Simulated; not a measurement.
# BClF₂H₃N: a reaction over two bond lengths

How does the energy of the system BF₂H₂N + ClH change over two coordinates at once? A grid of runs gives the map.

Method: RKS r2SCAN-D4/def2-SVP; program: unnamed code.

### Step 1. Reference run: BClF2H3N, relaxed

input.yaml reads:

```yaml
crystal:
  periodic: [false, false, false]
  atoms:
    - { symbol: B, position_ang: [-0.177753, -0.884459, 0.041076] }
    - { symbol: "N", position_ang: [-0.29258, 0.91213, -0.028468] }
    - { symbol: F, position_ang: [-0.622146, -1.449534, -1.084689] }
    - { symbol: F, position_ang: [-0.550538, -1.352075, 1.235573] }
    - { symbol: H, position_ang: [1.037553, 0.80002, -0.057577] }
    - { symbol: Cl, position_ang: [1.982086, -0.680617, -0.033131] }
    - { symbol: H, position_ang: [-0.707441, 1.292802, -0.88787] }
    - { symbol: H, position_ang: [-0.66918, 1.361932, 0.814987] }
basis:
  gaussian: { orbitals: def2-SVP }
hamiltonian:
  xc: r2scan
  dispersion: d4
output:
  forces: true
relax:
  f_tol: 0.02
  max_steps: 120
  constraints:
    - { distance: [0, 5] }
    - { distance: [1, 4] }
    - { distance: [0, 1] }
    - { distance: [4, 5] }
  escape_saddle: false
```

Command:

```bash
$ dft run input.yaml --threads 1 --pin off --max-ram 2560MiB --backend cpu --events-out ev --progress --plain --runs-dir out
```

Log, shortened:

```text
Warning: RAYON_NUM_THREADS=1 ignored (pool sized by the plan → 1); use --threads N
[...]
Functional definition: r2SCAN
[...]
991 factors; their error is unknown
[...]
mean field -20161.44610179 eV, -740.9194783216 hartree, gradient 5.9e-6 eV, S^2 0.000000; 0 other end points of the search recorded, 0 dependent functions left out
[...]
reference -20161.44610979 eV, -740.9194786159 hartree; 25, 25 occupied and 64, 64 virtual orbitals, 991 factors
relax step   1: F+E_penalty+E_count = -20161.48029635 eV  Δ(F+E_penalty+E_count) = +0.000e0 eV  max|allowed force component| = 3.828e-1 eV/Å  Δτ_max = 0.0000 Å  (29 SCF iters, accepted)
[...]
relax step   3: F+E_penalty+E_count = -20161.48772955 eV  Δ(F+E_penalty+E_count) = -1.483e-3 eV  max|allowed force component| = 4.814e-2 eV/Å  Δτ_max = 0.0089 Å  (33 SCF iters, accepted)
[...]
relax step   4: F+E_penalty+E_count = -20161.48791078 eV  Δ(F+E_penalty+E_count) = -1.812e-4 eV  max|allowed force component| = 1.751e-2 eV/Å  Δτ_max = 0.0025 Å  (32 SCF iters, accepted)
  distance B 0 - Cl 5 held at 2.170706 Å   reaction = +9.3339e-1 eV/Å
  distance N 1 - H 4 held at 1.335167 Å   reaction = +2.8191e0 eV/Å
  distance B 0 - N 1 held at 1.801598 Å   reaction = +2.2294e0 eV/Å
  distance H 4 - Cl 5 held at 1.756424 Å   reaction = +2.0379e-2 eV/Å
991 factors; their error is unknown
mean field -20161.45368858 eV, -740.9197571311 hartree, gradient 1.4e-5 eV, S^2 0.000000; 1 other end points of the search recorded, 0 dependent functions left out
[...]
reference -20161.45369659 eV, -740.9197574255 hartree; 25, 25 occupied and 64, 64 virtual orbitals, 991 factors
Total energy: -20161.48791879 eV, -740.9210150682 hartree
Atom 0 at    -0.183368    -0.885718     0.041564 Å, force     0.783182     2.293065    -0.115404 eV/Å
Atom 1 at    -0.295169     0.911038    -0.028592 Å, force     2.947763    -2.476343     0.018377 eV/Å
Atom 2 at    -0.614485    -1.446026    -1.079360 Å, force     0.008679     0.011461    -0.009179 eV/Å
Atom 3 at    -0.545843    -1.350459     1.228579 Å, force     0.008748     0.011384     0.006733 eV/Å
Atom 4 at     1.034945     0.799368    -0.060174 Å, force    -2.794701     0.222322     0.066667 eV/Å
Atom 5 at     1.976644    -0.682979    -0.030600 Å, force    -0.948331    -0.073452     0.031848 eV/Å
Atom 6 at    -0.707911     1.292731    -0.879629 Å, force    -0.004134     0.005440    -0.011211 eV/Å
Atom 7 at    -0.664812     1.362244     0.808113 Å, force    -0.001206     0.006124     0.012169 eV/Å
Dipole moment:    -0.433638     0.811051    -0.020783 e Å
```

Run time: 27 s. Hardware: 1 thread of Arm Neoverse V1, shared host; peak memory 0.16 GiB.

Step by step:

| step | energy from step 1 (eV) | largest force component (eV/Å) |
| --- | --- | --- |
| 1 | 0.0000 | 0.3828 |
| 2 | -0.0059 | 0.1788 |
| 3 | -0.0074 | 0.0481 |
| 4 | -0.0076 | 0.0175 |

Close pairs (by a distance rule), those that changed most:

| bond | before (Å) | after (Å) | change (Å) |
| --- | --- | --- | --- |
| B1–F4 | 1.336 | 1.325 | -0.011 |
| B1–F3 | 1.336 | 1.325 | -0.010 |
| N2–H7 | 1.027 | 1.020 | -0.007 |
| N2–H8 | 1.027 | 1.020 | -0.007 |

### Step 2. Plan of the scan

The axes are (1) distance B1–Cl6 (bond that forms): 8 values from 1.674 to 3.474 Å; (2) distance H5–Cl6 (bond that breaks): 8 values from 1.197 to 2.697 Å.

Relaxed at each point: all other coordinates. Energies count from a guessed transition structure relaxed with its forming and breaking bonds held. Points are written as (first, second).

Of the runs on the grid, 3 are shown in the steps below; the others differ only in the two coordinates.

### Step 3. Point (2.568 Å, 1.197 Å)

input.yaml reads:

```yaml
crystal:
  periodic: [false, false, false]
  atoms:
    - { symbol: B, position_ang: [-0.4536, -0.638958, 0.039305] }
    - { symbol: "N", position_ang: [-0.485981, 0.792939, -0.018732] }
    - { symbol: F, position_ang: [-0.557103, -1.348187, -1.07841] }
    - { symbol: F, position_ang: [-0.491335, -1.25372, 1.215592] }
    - { symbol: H, position_ang: [1.385889, 0.42025, -0.05705] }
    - { symbol: Cl, position_ang: [2.110986, -0.53196, -0.038627] }
    - { symbol: H, position_ang: [-0.778726, 1.245017, -0.878598] }
    - { symbol: H, position_ang: [-0.730131, 1.314817, 0.81642] }
basis:
  gaussian: { orbitals: def2-SVP }
hamiltonian:
  xc: r2scan
  dispersion: d4
output:
  forces: true
relax:
  f_tol: 0.02
  max_steps: 50
  escape_saddle: false
  constraints: [{ distance: [0, 5] }, { distance: [4, 5] }]
scf:
  lower_state_search: "off"
```

Command:

```bash
$ dft run input.yaml --threads 1 --pin off --max-ram 2560MiB --backend cpu --events-out ev --progress --plain --runs-dir out
```

Log:

```text
Warning: RAYON_NUM_THREADS=1 ignored (pool sized by the plan → 1); use --threads N
The last accepted step is kept in <dir> (removed where the run ends without a failure and the disk answers)
Engine: dft, aarch64-unknown-linux-gnu
[... 1 set-up line as earlier in the session ...]
  parameter k0 = 0.174
  parameter k1 = 0.065
  parameter a1 = 4.9479
  exchange = r2scan_x(k0 = k0, k1 = k1, a1 = a1)
  correlation = r2scan_c
these checks for a lower state are left out or cut short: stability, starts, cluster_reference, orbital_swaps, neighbouring_geometries, increment
991 factors; their error is unknown
mean field evaluation 1: about -20155.5798 eV, gradient 5.9e1 eV
mean field evaluation 2: about -20147.7807 eV, gradient 8.3e1 eV
mean field evaluation 4: about -20161.7933 eV, gradient 3.4e0 eV
mean field evaluation 8: about -20161.8213 eV, gradient 3.2e-2 eV
mean field evaluation 16: about -20161.7718 eV, gradient 2.0e-5 eV
mean field -20161.77184336 eV, -740.9314491038 hartree, gradient 1.3e-6 eV, S^2 0.000000; 0 other end points of the search recorded, 0 dependent functions left out
the calculation of the forces begins
reference -20161.77185119 eV, -740.9314493915 hartree; 25, 25 occupied and 64, 64 virtual orbitals, 991 factors
relax step   1: F+E_penalty+E_count = -20161.80664034 eV  Δ(F+E_penalty+E_count) = +0.000e0 eV  max|allowed force component| = 3.566e-1 eV/Å  Δτ_max = 0.0000 Å  (17 SCF iters, accepted)
  distance B 0 - Cl 5 held at 2.568000 Å   reaction = -8.8340e-1 eV/Å
  distance H 4 - Cl 5 held at 1.197000 Å   reaction = -4.3547e0 eV/Å
these checks for a lower state are left out or cut short: stability, starts, cluster_reference, orbital_swaps, neighbouring_geometries, increment
991 factors; their error is unknown
mean field -20161.79094359 eV, -740.9321510244 hartree, gradient 1.3e-6 eV, S^2 0.000000; 0 other end points of the search recorded, 0 dependent functions left out
the calculation of the forces begins
reference -20161.79095144 eV, -740.9321513126 hartree; 25, 25 occupied and 64, 64 virtual orbitals, 991 factors
relax step   2: F+E_penalty+E_count = -20161.82561975 eV  Δ(F+E_penalty+E_count) = -1.898e-2 eV  max|allowed force component| = 3.855e-1 eV/Å  Δτ_max = 0.0937 Å  (19 SCF iters, accepted)
  distance B 0 - Cl 5 held at 2.568000 Å   reaction = -1.0569e0 eV/Å
  distance H 4 - Cl 5 held at 1.197000 Å   reaction = -4.0905e0 eV/Å
these checks for a lower state are left out or cut short: stability, starts, cluster_reference, orbital_swaps, neighbouring_geometries, increment
991 factors; their error is unknown
mean field evaluation 32: about -20161.8062 eV, gradient 6.4e-4 eV
mean field -20161.80617680 eV, -740.9327108345 hartree, gradient 1.1e-6 eV, S^2 0.000000; 0 other end points of the search recorded, 0 dependent functions left out
the calculation of the forces begins
reference -20161.80618468 eV, -740.9327111238 hartree; 25, 25 occupied and 64, 64 virtual orbitals, 991 factors
relax step   3: F+E_penalty+E_count = -20161.84085135 eV  Δ(F+E_penalty+E_count) = -1.523e-2 eV  max|allowed force component| = 3.846e-1 eV/Å  Δτ_max = 0.0841 Å  (20 SCF iters, accepted)
  distance B 0 - Cl 5 held at 2.568000 Å   reaction = -9.5002e-1 eV/Å
  distance H 4 - Cl 5 held at 1.197000 Å   reaction = -4.0102e0 eV/Å
these checks for a lower state are left out or cut short: stability, starts, cluster_reference, orbital_swaps, neighbouring_geometries, increment
991 factors; their error is unknown
mean field -20161.81312044 eV, -740.9329660083 hartree, gradient 1.0e-6 eV, S^2 0.000000; 0 other end points of the search recorded, 0 dependent functions left out
the calculation of the forces begins
reference -20161.81312836 eV, -740.9329662995 hartree; 25, 25 occupied and 64, 64 virtual orbitals, 991 factors
relax step   4: F+E_penalty+E_count = -20161.84776964 eV  Δ(F+E_penalty+E_count) = -6.918e-3 eV  max|allowed force component| = 2.714e-1 eV/Å  Δτ_max = 0.1207 Å  (18 SCF iters, accepted)
  distance B 0 - Cl 5 held at 2.568000 Å   reaction = -8.6666e-1 eV/Å
  distance H 4 - Cl 5 held at 1.197000 Å   reaction = -3.8952e0 eV/Å
these checks for a lower state are left out or cut short: stability, starts, cluster_reference, orbital_swaps, neighbouring_geometries, increment
991 factors; their error is unknown
mean field -20161.81347060 eV, -740.9329788765 hartree, gradient 1.3e-6 eV, S^2 0.000000; 0 other end points of the search recorded, 0 dependent functions left out
the calculation of the forces begins
reference -20161.81347851 eV, -740.9329791674 hartree; 25, 25 occupied and 64, 64 virtual orbitals, 991 factors
relax step   5: F+E_penalty+E_count = -20161.84812574 eV  Δ(F+E_penalty+E_count) = -3.561e-4 eV  max|allowed force component| = 2.118e-1 eV/Å  Δτ_max = 0.0226 Å  (19 SCF iters, accepted)
  distance B 0 - Cl 5 held at 2.568000 Å   reaction = -8.9841e-1 eV/Å
  distance H 4 - Cl 5 held at 1.197000 Å   reaction = -3.8632e0 eV/Å
these checks for a lower state are left out or cut short: stability, starts, cluster_reference, orbital_swaps, neighbouring_geometries, increment
991 factors; their error is unknown
mean field -20161.81533979 eV, -740.9330475679 hartree, gradient 1.4e-6 eV, S^2 0.000000; 0 other end points of the search recorded, 0 dependent functions left out
the calculation of the forces begins
reference -20161.81534774 eV, -740.9330478601 hartree; 25, 25 occupied and 64, 64 virtual orbitals, 991 factors
relax step   6: F+E_penalty+E_count = -20161.84997440 eV  Δ(F+E_penalty+E_count) = -1.849e-3 eV  max|allowed force component| = 4.088e-2 eV/Å  Δτ_max = 0.0562 Å  (19 SCF iters, accepted)
  distance B 0 - Cl 5 held at 2.568000 Å   reaction = -8.7040e-1 eV/Å
  distance H 4 - Cl 5 held at 1.197000 Å   reaction = -3.8388e0 eV/Å
these checks for a lower state are left out or cut short: stability, starts, cluster_reference, orbital_swaps, neighbouring_geometries, increment
991 factors; their error is unknown
mean field evaluation 64: about -20161.8155 eV, gradient 1.4e-6 eV
mean field -20161.81549250 eV, -740.9330531801 hartree, gradient 1.4e-6 eV, S^2 0.000000; 0 other end points of the search recorded, 0 dependent functions left out
the calculation of the forces begins
reference -20161.81550046 eV, -740.9330534725 hartree; 25, 25 occupied and 64, 64 virtual orbitals, 991 factors
relax step   7: F+E_penalty+E_count = -20161.85012052 eV  Δ(F+E_penalty+E_count) = -1.461e-4 eV  max|allowed force component| = 4.283e-2 eV/Å  Δτ_max = 0.0132 Å  (21 SCF iters, accepted)
  distance B 0 - Cl 5 held at 2.568000 Å   reaction = -8.6930e-1 eV/Å
  distance H 4 - Cl 5 held at 1.197000 Å   reaction = -3.8276e0 eV/Å
these checks for a lower state are left out or cut short: stability, starts, cluster_reference, orbital_swaps, neighbouring_geometries, increment
991 factors; their error is unknown
mean field -20161.81557322 eV, -740.9330561463 hartree, gradient 1.4e-6 eV, S^2 0.000000; 0 other end points of the search recorded, 0 dependent functions left out
the calculation of the forces begins
reference -20161.81558118 eV, -740.9330564389 hartree; 25, 25 occupied and 64, 64 virtual orbitals, 991 factors
relax step   8: F+E_penalty+E_count = -20161.85020061 eV  Δ(F+E_penalty+E_count) = -8.008e-5 eV  max|allowed force component| = 2.542e-2 eV/Å  Δτ_max = 0.0053 Å  (20 SCF iters, accepted)
  distance B 0 - Cl 5 held at 2.568000 Å   reaction = -8.7344e-1 eV/Å
  distance H 4 - Cl 5 held at 1.197000 Å   reaction = -3.8217e0 eV/Å
these checks for a lower state are left out or cut short: stability, starts, cluster_reference, orbital_swaps, neighbouring_geometries, increment
991 factors; their error is unknown
mean field -20161.81558282 eV, -740.9330564990 hartree, gradient 8.0e-7 eV, S^2 0.000000; 0 other end points of the search recorded, 0 dependent functions left out
the calculation of the forces begins
reference -20161.81559078 eV, -740.9330567917 hartree; 25, 25 occupied and 64, 64 virtual orbitals, 991 factors
relax step   9: F+E_penalty+E_count = -20161.85021065 eV  Δ(F+E_penalty+E_count) = -1.005e-5 eV  max|allowed force component| = 1.415e-2 eV/Å  Δτ_max = 0.0027 Å  (13 SCF iters, accepted)
  distance B 0 - Cl 5 held at 2.568000 Å   reaction = -8.7589e-1 eV/Å
  distance H 4 - Cl 5 held at 1.197000 Å   reaction = -3.8216e0 eV/Å
Total energy: -20161.85021862 eV, -740.9343293413 hartree
Atom 0 at    -0.474532    -0.619761     0.039117 Å, force    -0.877700     0.005222     0.024915 eV/Å
Atom 1 at    -0.610002     0.788105    -0.014977 Å, force    -0.004200     0.014152    -0.000428 eV/Å
Atom 2 at    -0.561992    -1.345194    -1.077233 Å, force     0.001358     0.001969     0.000721 eV/Å
Atom 3 at    -0.496309    -1.250820     1.214459 Å, force     0.001357     0.001905    -0.000953 eV/Å
Atom 4 at     1.734069     0.496881    -0.070184 Å, force    -1.144055     3.644972    -0.117254 eV/Å
Atom 5 at     2.092321    -0.644660    -0.033462 Å, force     2.017119    -3.653285     0.092577 eV/Å
Atom 6 at    -0.866095     1.252896    -0.877096 Å, force     0.002893    -0.007717    -0.005840 eV/Å
Atom 7 at    -0.817461     1.322751     0.819275 Å, force     0.003228    -0.007218     0.006262 eV/Å
Dipole moment:    -0.059298     0.738232    -0.028698 e Å
Checks for a lower state left out: stability, starts, cluster_reference, orbital_swaps, neighbouring_geometries, increment
```

It took 30 s on 1 thread of Arm Neoverse V1, shared host; peak memory 0.14 GiB.

Along the way:

| step | energy from step 1 (eV) | largest force component (eV/Å) |
| --- | --- | --- |
| 1 | 0.0000 | 0.3566 |
| 2 | -0.0190 | 0.3855 |
| 3 | -0.0342 | 0.3846 |
| 4 | -0.0411 | 0.2714 |
| 5 | -0.0415 | 0.2118 |
| 6 | -0.0433 | 0.0409 |
| 7 | -0.0435 | 0.0428 |
| 8 | -0.0436 | 0.0254 |
| 9 | -0.0436 | 0.0142 |

Distances of close pairs at the start and the end, largest changes first:

| bond | before (Å) | after (Å) | change (Å) |
| --- | --- | --- | --- |
| B1–N2 | 1.433 | 1.415 | -0.018 |
| B1–F3 | 1.328 | 1.334 | +0.006 |
| B1–F4 | 1.328 | 1.334 | +0.006 |
| N2–H8 | 1.015 | 1.012 | -0.002 |
| N2–H7 | 1.015 | 1.012 | -0.002 |
| H5–Cl6 | 1.197 | 1.197 | +0.000 |

On the map this point reads −35 kJ/mol.

(Part 1 of 2 ends here.)
